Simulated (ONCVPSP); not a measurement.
**Curium: generating and testing an ONCV potential**

Task: generate the file, and judge it by its errors in other configurations, its logarithmic derivatives, its ghosts and its cutoff.

The numbers are computed with ONCVPSP 4.0.1 (LDA (Perdew-Zunger), scalar-relativistic, spin-unpolarised reference atom).

### Step 1. The design

The settings as typed:

| Item | Value |
| --- | --- |
| element | curium (Cm, Z = 96) |
| type | optimised norm-conserving Vanderbilt (ONCV) |
| frozen core | [Xe] 4f14 5d10 |
| valence charge | 18 |
| reference configuration | 5f7 6s2 6p6 6d1 7s1.5 7p0.5 |
| partial waves | 6s+7s: rc 2.55 bohr, ncon 4, nbas 8, qcut 4.1 1/bohr, 2 projectors; 6p+7p: rc 2.55 bohr, ncon 3, nbas 7, qcut 6.6 1/bohr, 3 projectors, debl 0.8 Ha; 6d: rc 4.00 bohr, ncon 3, nbas 8, qcut 4.7 1/bohr, 2 projectors, debl 2.4 Ha; 5f: rc 1.35 bohr, ncon 4, nbas 8, qcut 15.3 1/bohr, 1 projector |
| local potential | polynomial inside 1.15 bohr (lpopt 5, dvloc0 0 Ha) |
| core correction | Teter function, fcfact 3.25, rcfact 1.05 |

An earlier all-electron run gives the scale for the radii.

All-electron outer shells of the reference configuration (LDA (Perdew-Zunger), scalar-relativistic, ld1.x):

```csv
shell,level (eV),outermost node (bohr),outermost maximum (bohr)
5p,-248.23,0.38,0.65
5d,-121.84,0.40,0.73
6s,-57.10,0.71,1.23
6p,-26.91,0.82,1.49
5f,-7.73,0.40,0.91
7s,-5.24,1.60,3.19
6d,-2.81,0.98,2.25
7p,-1.58,2.05,4.70
```

### Step 2. Generating the potential

The input, Cm.dat:

```
# ATOM AND REFERENCE CONFIGURATION
# atsym  z   nc   nv     iexc    psfile
  Cm 96.00   13    6        3      upf
#
#   n    l    f
    1    0    2.00
    2    0    2.00
    2    1    6.00
    3    0    2.00
    3    1    6.00
    3    2   10.00
    4    0    2.00
    4    1    6.00
    4    2   10.00
    4    3   14.00
    5    0    2.00
    5    1    6.00
    5    2   10.00
    5    3    7.00
    6    0    2.00
    6    1    6.00
    6    2    1.00
    7    0    1.50
    7    1    0.50
#
# PSEUDOPOTENTIAL AND OPTIMIZATION
# lmax
    3
#
#   l,   rc,      ep,       ncon, nbas, qcut
    0    2.55    0.00    4    8    4.10
    1    2.55    0.00    3    7    6.60
    2    4.00    0.00    3    8    4.70
    3    1.35    0.00    4    8   15.30
#
# LOCAL POTENTIAL
# lloc, lpopt,  rc(5),   dvloc0
    4    5    1.15    0.00
#
# VANDERBILT-KLEINMAN-BYLANDER PROJECTORs
# l, nproj, debl
    0    2    2.60
    1    3    0.80
    2    2    2.40
    3    1    2.90
#
# MODEL CORE CHARGE
# icmod, fcfact, rcfact
    3    3.25    1.05
#
# LOG DERIVATIVE ANALYSIS
# epsh1, epsh2, depsh
   -4.00    5.00    0.02
#
# OUTPUT GRID
# rlmax, drl
    6.00    0.01
#
# TEST CONFIGURATIONS
# ncnf
    4
# nvcnf
#   n    l    f
    6
    5    3    7.00
    6    0    2.00
    6    1    6.00
    6    2    1.00
    7    0    2.00
    7    1    0.00
#
    6
    5    3    7.00
    6    0    2.00
    6    1    6.00
    6    2    1.00
    7    0    1.00
    7    1    0.00
#
    6
    5    3    7.00
    6    0    2.00
    6    1    6.00
    6    2    1.00
    7    0    0.00
    7    1    0.00
#
    6
    5    3    7.00
    6    0    2.00
    6    1    6.00
    6    2    2.00
    7    0    1.00
    7    1    0.00
#
```

Command:

```bash
oncvpsp.x < Cm.dat > Cm.out
```

Output in Cm.out (without the consistency checks and plot data):

```text
ONCVPSP  (Optimized Norm-Conservinng Vanderbilt PSeudopotential)
scalar-relativistic version 4.0.1

#   n    l    f        energy (Ha)
    1    0    2.00    -4.7366984E+03
    2    0    2.00    -9.0051443E+02
    2    1    6.00    -7.3575820E+02
    3    0    2.00    -2.3058055E+02
    3    1    6.00    -1.8535882E+02
    3    2   10.00    -1.4886868E+02
    4    0    2.00    -6.0306493E+01
    4    1    6.00    -4.5573034E+01
    4    2   10.00    -3.1708412E+01
    4    3   14.00    -1.7326259E+01
    5    0    2.00    -1.3791089E+01
    5    1    6.00    -9.1224264E+00
    5    2   10.00    -4.4775852E+00
    5    3    7.00    -2.8405223E-01
    6    0    2.00    -2.0982622E+00
    6    1    6.00    -9.8893996E-01
    6    2    1.00    -1.0331184E-01
    7    0    1.50    -1.9237921E-01
    7    1    0.50    -5.7982654E-02

Reference configufation results
  iterations    30
  all-electron total energy (Ha)   -3.12103236D+04

Begin loop to  construct optimized pseudo wave functions
and semi-local pseudopoentials for all angular momenta

Calculating optimized projector #   1

 for l=   0

    Fraction of norm inside rc  0.989433
    Optimizing pswf for qcut=   4.10 a_B^-1,  ecut=   8.41 Ha
    Residual kinetic energy error=  1.49D-05 Ha

    Energy error per electron        Cutoff
         Ha          eV             Ha
         0.01000     0.27211        2.92
         0.00100     0.02721        3.87
         0.00010     0.00272        6.30
         0.00001     0.00027       11.38

Calculating optimized projector #   2

 for l=   0

    Fraction of norm inside rc  0.160000
    Optimizing pswf for qcut=   4.10 a_B^-1,  ecut=   8.41 Ha
    Residual kinetic energy error=  1.00D-04 Ha

    Energy error per electron        Cutoff
         Ha          eV             Ha
         0.01000     0.27211        2.47
         0.00100     0.02721        5.03
         0.00010     0.00272        8.77
         0.00001     0.00027       30.95

   Wellstate for l =  1  n =  8
     eigenvalue =   0.7420
     asymptotic potential =   1.2420
     half-point radius =  5.6987

Calculating optimized projector #   1

 for l=   1

    Fraction of norm inside rc  0.925682
    Optimizing pswf for qcut=   6.60 a_B^-1,  ecut=  21.79 Ha
    Residual kinetic energy error=  1.08D-08 Ha

    Energy error per electron        Cutoff
         Ha          eV             Ha
         0.01000     0.27211        4.76
         0.00100     0.02721       11.56
         0.00010     0.00272       14.66
         0.00001     0.00027       16.91

Calculating optimized projector #   2

 for l=   1

    Fraction of norm inside rc  0.033284
    Optimizing pswf for qcut=   6.60 a_B^-1,  ecut=  21.79 Ha
    Residual kinetic energy error=  1.71D-09 Ha

    Energy error per electron        Cutoff
         Ha          eV             Ha
         0.01000     0.27211        2.88
         0.00100     0.02721        5.64
         0.00010     0.00272       12.09
         0.00001     0.00027       15.13

Calculating optimized projector #   3

 for l=   1

    Fraction of norm inside rc  0.129098
    Optimizing pswf for qcut=   6.60 a_B^-1,  ecut=  21.79 Ha
    Residual kinetic energy error=  1.52D-08 Ha

    Energy error per electron        Cutoff
         Ha          eV             Ha
         0.01000     0.27211        4.31
         0.00100     0.02721       11.27
         0.00010     0.00272       14.74
         0.00001     0.00027       17.17

   Wellstate for l =  2  n = 10
     eigenvalue =   2.2967
     asymptotic potential =   2.7967
     half-point radius =  6.8529

Calculating optimized projector #   1

 for l=   2

    Fraction of norm inside rc  0.791858
    Optimizing pswf for qcut=   4.70 a_B^-1,  ecut=  11.07 Ha
    Residual kinetic energy error=  9.34D-11 Ha

    Energy error per electron        Cutoff
         Ha          eV             Ha
         0.01000     0.27211        3.81
         0.00100     0.02721        5.28
         0.00010     0.00272        6.53
         0.00001     0.00027        7.65

Calculating optimized projector #   2

 for l=   2

    Fraction of norm inside rc  0.213703
    Optimizing pswf for qcut=   4.70 a_B^-1,  ecut=  11.07 Ha
    Residual kinetic energy error=  5.59D-08 Ha

    Energy error per electron        Cutoff
         Ha          eV             Ha
         0.01000     0.27211        5.74
         0.00100     0.02721        7.06
         0.00010     0.00272        8.18
         0.00001     0.00027        8.91

Calculating optimized projector #   1

 for l=   3

    Fraction of norm inside rc  0.671254
    Optimizing pswf for qcut=  15.31 a_B^-1,  ecut= 117.17 Ha
    Residual kinetic energy error=  1.84D-08 Ha

    Energy error per electron        Cutoff
         Ha          eV             Ha
         0.01000     0.27211       57.93
         0.00100     0.02721       71.41
         0.00010     0.00272       82.68
         0.00001     0.00027       91.91

Construct Vanderbilt / Kleinmman-Bylander projectors

B matrix Hermiticity error, ll=   0
   1   2    2.1933E-04

  Orthonormal projector coefficients  1.4415E+01  1.3940E+00

B matrix Hermiticity error, ll=   1
   1   2    5.2428E-05
   1   3   -1.7216E-04
   2   3    2.1315E-05

  Orthonormal projector coefficients  1.2999E+01  1.8221E+00  1.3254E-01

B matrix Hermiticity error, ll=   2
   1   2   -1.0050E-04

  Orthonormal projector coefficients  9.0183E+00  1.1179E+00

Model core correction analysis
  based on d2Exc/dn_idn_j

d2excae - all-electron derivatives

   -1.497328D-02   -1.463224D-02   -1.122636D-02   -4.240920D-03
   -2.213793D-03   -7.250621D-04
   -1.463251D-02   -1.988806D-02   -1.627374D-02   -4.937698D-03
   -1.705926D-03   -6.704007D-04
   -1.122656D-02   -1.627340D-02   -1.796764D-02   -9.258021D-03
   -3.986515D-03   -1.036447D-03
   -4.240757D-03   -4.937336D-03   -9.257541D-03   -1.561763D-02
   -1.602965D-02   -9.518452D-03
   -2.213540D-03   -1.705880D-03   -3.986096D-03   -1.602642D-02
   -2.139502D-02   -1.525392D-02
   -7.249823D-04   -6.703918D-04   -1.036388D-03   -9.507032D-03
   -1.524097D-02   -2.544367D-02

d2excps - pseudofunction derivatives with no core correction

   -2.926357D-02   -2.701131D-02   -1.675476D-02   -4.994033D-03
   -3.117927D-03   -1.041086D-03
   -2.701115D-02   -2.942802D-02   -1.747785D-02   -4.975577D-03
   -2.734491D-03   -7.934197D-04
   -1.675440D-02   -1.747759D-02   -1.984438D-02   -9.759825D-03
   -4.106026D-03   -1.134701D-03
   -4.994006D-03   -4.975778D-03   -9.760163D-03   -1.596992D-02
   -1.615166D-02   -9.556170D-03
   -3.117724D-03   -2.734694D-03   -4.105611D-03   -1.614847D-02
   -2.148909D-02   -1.525920D-02
   -1.041000D-03   -7.934129D-04   -1.134635D-03   -9.544736D-03
   -1.524625D-02   -2.544843D-02

rms 2nd derivative error    4.330367E-03

rmatch, rhocmatch    1.0514    9.9312

Teter function model core charge with specified parameters

d2excps - pseudofunction derivatives with core correction

   -2.471605D-02   -2.271087D-02   -1.564346D-02   -4.898606D-03
   -2.734615D-03   -9.699791D-04
   -2.271081D-02   -2.283944D-02   -1.643250D-02   -4.891536D-03
   -2.087860D-03   -7.260597D-04
   -1.564300D-02   -1.643213D-02   -1.946280D-02   -9.717012D-03
   -4.023002D-03   -1.111787D-03
   -4.898568D-03   -4.891730D-03   -9.717349D-03   -1.596404D-02
   -1.614596D-02   -9.553734D-03
   -2.734376D-03   -2.087820D-03   -4.022586D-03   -1.614276D-02
   -2.142372D-02   -1.525369D-02
   -9.698853D-04   -7.260441D-04   -1.111719D-03   -9.542300D-03
   -1.524074D-02   -2.544703D-02

rms 2nd derivative error    2.778256E-03

Pseudoatom total energy  -97.189181

Diagnostic tests using Vanderbilt-Kleinman-Bylander pseudopotentials
  1 or more projectors used as specified by nproj input data

   l    rcore       rmatch      e in        delta e   norm test  slope test

   0   2.5637432   2.6415840  -2.0982622   0.0000011   1.0002087   1.0001929
   0   2.5637432   2.6415840  -0.1923792   0.0000004   1.0000204   1.0000154

   1   2.5637432   2.6415840  -0.9889400  -0.0000012   1.0001147   1.0001147
   1   2.5637432   2.6415840  -0.0579827   0.0000009   1.0000266   1.0000206
   1   2.5637432   2.6415840   0.7420173   0.0000111   1.0001908   1.0001908

   2   4.0153470   4.1372616  -0.1033118  -0.0000003   1.0000173   1.0000177
   2   4.0153470   4.1372616   2.2966882   0.0000168   1.0001084   1.0001084

   3   1.3517320   1.3927735  -0.2840522   0.0000152   1.0000077   0.9999934

 Testing for bound ghosts
   n   l    E NL Schr. Eq   E Basis Diag.   E Cutoff

       0                       -5.633412     40.49  WARNING - GHOST(-)
   1   0       -2.098261       -2.098257     40.49
   2   0       -0.192379       -0.186095     40.49

   2   1       -0.988941       -0.988936     46.32
   3   1       -0.057982       -0.017600     46.32

   3   2       -0.103312       -0.103218     21.40

   4   3       -0.284037       -0.280162    162.04

 Testing for highly-localized positive-energy ghosts
       l    <radius>/rc     E Basis Diag.   E Cutoff

       1        0.182470        1.349533     46.32  WARNING - GHOST(+)

       2        0.359279        5.672576     21.40  WARNING - GHOST(+)

Test configuration 0

   n   l     f        eae           eps        diff
   1   0  2.0000-4736.69843058
   2   0  2.0000 -900.51443249
   2   1  6.0000 -735.75820419
   3   0  2.0000 -230.58055475
   3   1  6.0000 -185.35881810
   3   2 10.0000 -148.86868202
   4   0  2.0000  -60.30649283
   4   1  6.0000  -45.57303444
   4   2 10.0000  -31.70841241
   4   3 14.0000  -17.32625854
   5   0  2.0000  -13.79108941
   5   1  6.0000   -9.12242643
   5   2 10.0000   -4.47758521
   5   3  7.0000   -0.28405223   -0.28403699    1.52D-05
   6   0  2.0000   -2.09826220   -2.09826113    1.08D-06
   6   1  6.0000   -0.98893996   -0.98894111   -1.16D-06
   6   2  1.0000   -0.10331184   -0.10331216   -3.20D-07
   7   0  1.5000   -0.19237921   -0.19237876    4.47D-07
   7   1  0.5000   -0.05798265   -0.05798176    8.96D-07

    Total energies and differences
      AE_ref= -3.12103236D+04  AE_tst= -3.12103236D+04  dif=  0.00D+00
      PS_ref= -9.71891812D+01  PS_tst= -9.71891812D+01  dif= -2.84D-14
      PSP excitation error=  2.84D-14

Test configuration 1

   n   l     f        eae           eps        diff
   1   0  2.0000-4736.66831508
   2   0  2.0000 -900.48458594
   2   1  6.0000 -735.72836616
   3   0  2.0000 -230.55079794
   3   1  6.0000 -185.32906263
   3   2 10.0000 -148.83893175
   4   0  2.0000  -60.27667764
   4   1  6.0000  -45.54321494
   4   2 10.0000  -31.67859608
   4   3 14.0000  -17.29645621
   5   0  2.0000  -13.76126640
   5   1  6.0000   -9.09258181
   5   2 10.0000   -4.44770174
   5   3  7.0000   -0.25423265   -0.25385557    3.77D-04
   6   0  2.0000   -2.06808950   -2.06770137    3.88D-04
   6   1  6.0000   -0.95910777   -0.95920927   -1.02D-04
   6   2  1.0000   -0.08012597   -0.08020994   -8.40D-05
   7   0  2.0000   -0.17311249   -0.17307406    3.84D-05

    Total energies and differences
      AE_ref= -3.12103236D+04  AE_tst= -3.12103895D+04  dif= -6.59D-02
      PS_ref= -9.71891812D+01  PS_tst= -9.72550855D+01  dif= -6.59D-02
      PSP excitation error=  2.64D-05

Test configuration 2

   n   l     f        eae           eps        diff
   1   0  2.0000-4736.90858480
   2   0  2.0000 -900.72384963
   2   1  6.0000 -735.96763944
   3   0  2.0000 -230.78969367
   3   1  6.0000 -185.56795772
   3   2 10.0000 -149.07780123
   4   0  2.0000  -60.51567793
   4   1  6.0000  -45.78222347
   4   2 10.0000  -31.91758936
   4   3 14.0000  -17.53540797
   5   0  2.0000  -14.00021275
   5   1  6.0000   -9.33157654
   5   2 10.0000   -4.68677461
   5   3  7.0000   -0.49305444   -0.49355277   -4.98D-04
   6   0  2.0000   -2.30769600   -2.30822389   -5.28D-04
   6   1  6.0000   -1.19800471   -1.19799753    7.18D-06
   6   2  1.0000   -0.29754640   -0.29746960    7.68D-05
   7   0  1.0000   -0.37443114   -0.37448572   -5.46D-05

    Total energies and differences
      AE_ref= -3.12103236D+04  AE_tst= -3.12101180D+04  dif=  2.06D-01
      PS_ref= -9.71891812D+01  PS_tst= -9.69834983D+01  dif=  2.06D-01
      PSP excitation error= -1.33D-04

Test configuration 3

   n   l     f        eae           eps        diff
   1   0  2.0000-4737.18621331
   2   0  2.0000 -900.99999992
   2   1  6.0000 -736.24380458
   3   0  2.0000 -231.06510667
   3   1  6.0000 -185.84336602
   3   2 10.0000 -149.35319659
   4   0  2.0000  -60.79121082
   4   1  6.0000  -46.05776487
   4   2 10.0000  -32.19310761
   4   3 14.0000  -17.81084828
   5   0  2.0000  -14.27558242
   5   1  6.0000   -9.60701308
   5   2 10.0000   -4.96233715
   5   3  7.0000   -0.76778440   -0.76960582   -1.82D-03
   6   0  2.0000   -2.58375242   -2.58562025   -1.87D-03
   6   1  6.0000   -1.47186158   -1.47176890    9.27D-05
   6   2  1.0000   -0.54376164   -0.54340299    3.59D-04

    Total energies and differences
      AE_ref= -3.12103236D+04  AE_tst= -3.12096349D+04  dif=  6.89D-01
      PS_ref= -9.71891812D+01  PS_tst= -9.64999469D+01  dif=  6.89D-01
      PSP excitation error= -5.55D-04

Test configuration 4

   n   l     f        eae           eps        diff
   1   0  2.0000-4736.64345705
   2   0  2.0000 -900.45818301
   2   1  6.0000 -735.70195886
   3   0  2.0000 -230.52497036
   3   1  6.0000 -185.30324360
   3   2 10.0000 -148.81294509
   4   0  2.0000  -60.25088117
   4   1  6.0000  -45.51739415
   4   2 10.0000  -31.65273045
   4   3 14.0000  -17.27065441
   5   0  2.0000  -13.73507838
   5   1  6.0000   -9.06617490
   5   2 10.0000   -4.42077521
   5   3  7.0000   -0.22710748   -0.22883776   -1.73D-03
   6   0  2.0000   -2.03949985   -2.04237285   -2.87D-03
   6   1  6.0000   -0.93276209   -0.93297813   -2.16D-04
   6   2  2.0000   -0.06656027   -0.06648486    7.54D-05
   7   0  1.0000   -0.16437772   -0.16454768   -1.70D-04

    Total energies and differences
      AE_ref= -3.12103236D+04  AE_tst= -3.12102940D+04  dif=  2.96D-02
      PS_ref= -9.71891812D+01  PS_tst= -9.71594508D+01  dif=  2.97D-02
      PSP excitation error= -1.64D-04
```

Wall time 7.6 s (1 thread, shared host).

Partial waves on a coarse radial grid (AE all-electron, PS pseudo):

```csv
r (bohr),6s AE,6s PS
0.200,0.3336,0.2587
0.400,-0.3642,0.4936
0.600,-0.4221,0.6836
0.800,0.3283,0.8139
1.000,0.8724,0.8773
1.200,1.0479,0.8749
1.400,0.9892,0.8166
1.600,0.8310,0.7185
1.800,0.6529,0.5985
2.000,0.4918,0.4733
2.200,0.3602,0.3567
2.400,0.2586,0.2584
2.600,0.1831,0.1831
2.800,0.1283,0.1283
3.000,0.0891,0.0891
3.200,0.0616,0.0615
3.400,0.0423,0.0423
3.600,0.0290,0.0290
3.800,0.0198,0.0198
4.000,0.0134,0.0134
4.200,0.0091,0.0091
4.400,0.0062,0.0062
4.600,0.0042,0.0042
4.800,0.0028,0.0028
5.000,0.0019,0.0019
5.200,0.0013,0.0013
```

Densities times 4π (e/bohr³); a dash where the program caps the true core:

```csv
r (bohr),pseudo valence,true core,model core
0.200,3.904,–,29.09
0.600,13.98,–,12.32
1.000,10.61,13.83,1.849
1.400,5.06,0.9569,0.04621
1.800,2.119,0.06236,0.0006433
2.200,0.8043,0.004183,3.474e-07
2.600,0.3301,0.0002898,9.906e-06
3.000,0.1619,2.066e-05,3.173e-06
3.400,0.09263,1.481e-06,0
3.800,0.05785,1e-07,0
4.200,0.03753,0,0
4.600,0.02471,0,0
5.000,0.01637,0,0
```

### Step 3. Transferability, from the output's test configurations

Excitation and ionisation energies from 5f7 6s2 6p6 6d1 7s1.5 7p0.5, with the error of the potential.

```csv
valence configuration,charge,ΔE all-electron (eV),error AE − PS (meV)
5f7 6s2 6p6 6d1 7s2 7p0,0,-1.793,+0.7
5f7 6s2 6p6 6d1 7s1 7p0,+1,5.593,-3.6
5f7 6s2 6p6 6d1 7s0 7p0,+2,18.740,-15
5f7 6s2 6p6 6d2 7s1 7p0,0,0.805,-4.5
```

### Step 4. Logarithmic derivatives

Taken from the files of the generation run. The phase is arctan(r·R′/R) of the radial function R, unwrapped, with energies in Ha. A pole is an energy at which the radial function vanishes at the test radius. The pseudo phase is shifted by a multiple of π to meet the all-electron one at the reference energy. Levels narrower than the energy grid can be missing from the poles. The last column is the largest difference on the grid between −0.5 and +0.5 Ha.

```tsv
channel	radius (bohr)	reference (Ha)	poles AE	poles PS	window around the reference with phases within 0.05 rad (Ha)	largest difference near zero (rad)
s	2.59	-0.19	-2.04, 1.97	-2.04, 1.88, 4.95	below 2.7	0.001
p	2.59	-0.06	-0.76, 3.22	-0.76, 3.22	the whole range	0.000
d	4.06	-0.10	0.02, 1.36, 3.57	0.02, 1.36, 3.59	below 4.6	0.003
f	1.37	-0.28	1.34	1.34	below 5.0	0.000
```

Phases (rad) along the scan:

```csv
E (Ha),d AE,d PS,p AE,p PS
-3.98,1.474,1.474,1.395,1.395
-3.50,1.467,1.467,1.378,1.378
-3.02,1.458,1.458,1.353,1.353
-2.54,1.447,1.447,1.315,1.315
-2.06,1.430,1.430,1.246,1.246
-1.58,1.406,1.406,1.039,1.039
-1.10,1.364,1.364,-0.993,-0.993
-0.62,1.256,1.257,-1.649,-1.649
-0.14,-0.875,-0.875,-1.837,-1.837
0.34,-2.142,-2.140,-2.130,-2.130
0.82,-4.478,-4.476,-3.224,-3.224
1.30,-4.696,-4.696,-4.247,-4.247
1.78,-4.831,-4.830,-4.500,-4.500
2.26,-5.949,-5.949,-4.604,-4.604
2.74,-7.700,-7.699,-4.666,-4.666
3.22,-7.811,-7.810,-4.712,-4.712
3.70,-7.868,-7.865,-4.754,-4.754
4.18,-7.931,-7.923,-4.801,-4.801
4.66,-8.143,-8.069,-4.868,-4.868
```

### Step 5. Convergence and ghost test

From the same output: the cutoffs (Ha) at which the residual kinetic energy of the hardest occupied pseudo-wave falls to 1 and 0.1 mHa per electron are 71 Ha and 83 Ha.

The program's own ghost test: GHOST(-) flagged for s at -153.3 eV; GHOST(+) flagged for p at 36.7 eV, d at 154.4 eV.

Cutoff (Ha) at which the first wave of each channel reaches a given error (Ha per electron):

```csv
error,s,p,d,f
1.0e-02,2.9,4.8,3.8,57.9
3.2e-03,3.4,9.5,4.6,65.0
1.0e-03,3.9,11.6,5.3,71.4
3.2e-04,4.3,13.2,6.0,77.3
1.0e-04,6.3,14.7,6.5,82.7
3.2e-05,7.5,15.8,7.1,87.4
1.0e-05,11.4,16.9,7.7,91.9
```

### Step 6. Summary of results

```
                                                quantity                                 value
  cutoffs for 1 and 0.1 mHa per electron, occupied waves                       71 Ha and 83 Ha
                                            bound ghosts                       s at -153.29 eV
                                          GHOST(+) flags               p at 37 eV, d at 154 eV
                            largest test error (AE − PS)  -15 meV, for 5f7 6s2 6p6 6d1 7s0 7p0
largest phase difference near zero energy, channels read                             0.003 rad
 rms error of d²Exc/dn², without and with the model core                     4.33 and 2.78 mHa
```

In words: A bound ghost (s) makes it unfit for use: electrons can fall into a state that the atom doesn't have. The worst unpolarised test, 5f7 6s2 6p6 6d1 7s0 7p0, is off by 15 meV on 18.7 eV; by total energies transferability rates as good. Atomic tests can pass in spite of a ghost, since they solve only for the levels asked. It counts as very hard, with 71 Ha needed at the looser tolerance. At the looser tolerance the 5f wave is the slowest; 6p needs 12 Ha. Near zero energy the phases of the channels with partial waves agree within 0.003 rad. The program also flags highly localised states, GHOST(+) (p, d).
